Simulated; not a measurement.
# Cl on a Be(100) slab cut from the P6_3/mmc phase: a line through a two-coordinate scan

Computed with an electronic-structure code (DFT PBE, scalar-relativistic, plane waves, PAW, unless a step's input says otherwise).

### 1 The system as given

Symmetry: Pmm2, No. 25, orthorhombic system. The conventional cell has a = 4.525 Å, b = 7.134 Å, c = 19.869 Å, α = 90.00°, β = 90.00°, γ = 90.00°. Around Be (site symmetry 1) lie 8 Be at 2.21 to 2.26 Å. Around Be (site symmetry mm2) lie 10 Be at 2.16 to 2.26 Å. Be (site symmetry m) has 12 Be at 2.18 to 2.28 Å as nearest neighbours. Be (site symmetry m) has 12 Be at 2.16 to 2.29 Å as nearest neighbours.

As a file:

```
Be Cl
1.0
     4.52544    0.00000    0.00000
     0.00000    7.13362    0.00000
     0.00000    0.00000   19.86855
Be Cl
24 1
Cartesian
  0.0000 2.6751 4.0000
  0.0000 6.2419 4.0000
  2.2627 2.6751 4.0000
  2.2627 6.2419 4.0000
  1.1314 0.8917 4.6532
  1.1314 4.4585 4.6532
  3.3941 0.8917 4.6532
  3.3941 4.4585 4.6532
  1.1314 2.6751 5.9596
  1.1314 6.2419 5.9596
  3.3941 2.6751 5.9596
  3.3941 6.2419 5.9596
  0.0000 0.8917 6.4937
  0.0000 4.4585 6.4937
  2.2627 0.8917 6.4937
  2.2627 4.4585 6.4937
  0.0000 2.6751 7.9337
  0.0000 6.2419 7.9337
  2.2627 2.6751 7.9337
  2.2627 6.2419 7.9337
  1.1314 0.8917 8.3686
  1.1314 4.4585 8.3686
  3.3941 0.8917 8.3686
  3.3941 4.4585 8.3686
  1.1314 0.8917 10.3486
```

This is the start of the line's first point, built on a substrate relaxed beforehand with the same method.

### 2 The scan

Atoms count from 1 in the order of the input.

Cl is moved over the surface cell; relaxed at each place: the height of the adsorbate's atoms; substrate rigid; the origin of the map has the adsorbate above Be21.

The axes are (1) position of Cl25 along the first surface vector, from above Be21: 6 values from 0.000 to 0.833, periodic; (2) position of Cl25 along the second surface vector, from above Be21: 8 values from 0.000 to 0.875, periodic.

Relaxed at each point: the height of the adsorbate's atoms; substrate rigid. Points are written as (first, second).

The two vectors of the plane (Å): (2.263, 0.000, 0.000); (0.000, 3.567, 0.000).

### 3 The run at (0/6, 0/8) of the map's two axes

input.yaml reads:

```yaml
crystal:
  lattice:
    - [4.5254381414, 0.0, 0.0]
    - [0.0, 7.1336190818, 0.0]
    - [0.0, 0.0, 19.8685529777]
  atoms:
    - { symbol: Be, position: [0.0, 0.375, 0.2013231665] }
    - { symbol: Be, position: [0.0, 0.875, 0.2013231665] }
    - { symbol: Be, position: [0.5, 0.375, 0.2013231665] }
    - { symbol: Be, position: [0.5, 0.875, 0.2013231665] }
    - { symbol: Be, position: [0.25, 0.125, 0.2341987732] }
    - { symbol: Be, position: [0.25, 0.625, 0.2341987732] }
    - { symbol: Be, position: [0.75, 0.125, 0.2341987732] }
    - { symbol: Be, position: [0.75, 0.625, 0.2341987732] }
    - { symbol: Be, position: [0.25, 0.375, 0.2999499865] }
    - { symbol: Be, position: [0.25, 0.875, 0.2999499865] }
    - { symbol: Be, position: [0.75, 0.375, 0.2999499865] }
    - { symbol: Be, position: [0.75, 0.875, 0.2999499865] }
    - { symbol: Be, position: [0.0, 0.125, 0.3268353583] }
    - { symbol: Be, position: [0.0, 0.625, 0.3268353583] }
    - { symbol: Be, position: [0.5, 0.125, 0.3268353583] }
    - { symbol: Be, position: [0.5, 0.625, 0.3268353583] }
    - { symbol: Be, position: [0.0, 0.375, 0.3993099146] }
    - { symbol: Be, position: [0.0, 0.875, 0.3993099146] }
    - { symbol: Be, position: [0.5, 0.375, 0.3993099146] }
    - { symbol: Be, position: [0.5, 0.875, 0.3993099146] }
    - { symbol: Be, position: [0.25, 0.125, 0.4211958962] }
    - { symbol: Be, position: [0.25, 0.625, 0.4211958962] }
    - { symbol: Be, position: [0.75, 0.125, 0.4211958962] }
    - { symbol: Be, position: [0.75, 0.625, 0.4211958962] }
    - { symbol: Cl, position: [0.25, 0.125, 0.5208508636] }
basis:
  ecutwfc: 420
kpoints:
  mp_grid: { grid: [6, 4, 1] }
hamiltonian:
  xc: pbe
scf:
  occupations: { method: gaussian, width: 0.1 }
output:
  forces: true
  eigenvalues: true
relax:
  adjacent_minimum: "off"
  f_tol: 0.025
  max_steps: 16
  constraints:
    - { sites: [0, 1, 2, 3, 4, 5, 6, 7, 8, 9, 10, 11, 12, 13, 14, 15, 16, 17, 18, 19, 20, 21, 22, 23] }
    - { sites: [24], fix: xy }
efield:
  axis: 3
  dipole_correction: true
  ramp_width: 0.04
```

Run with:

```console
$ dft run input.yaml --threads 4 --pin off --max-ram 12288MiB --backend cpu --events-out ev --progress --plain --runs-dir out
```

Q: Estimate wall time and peak memory on 4 threads of Arm Neoverse V1, shared host.

About 20 s, with a peak of 1.2 GiB.
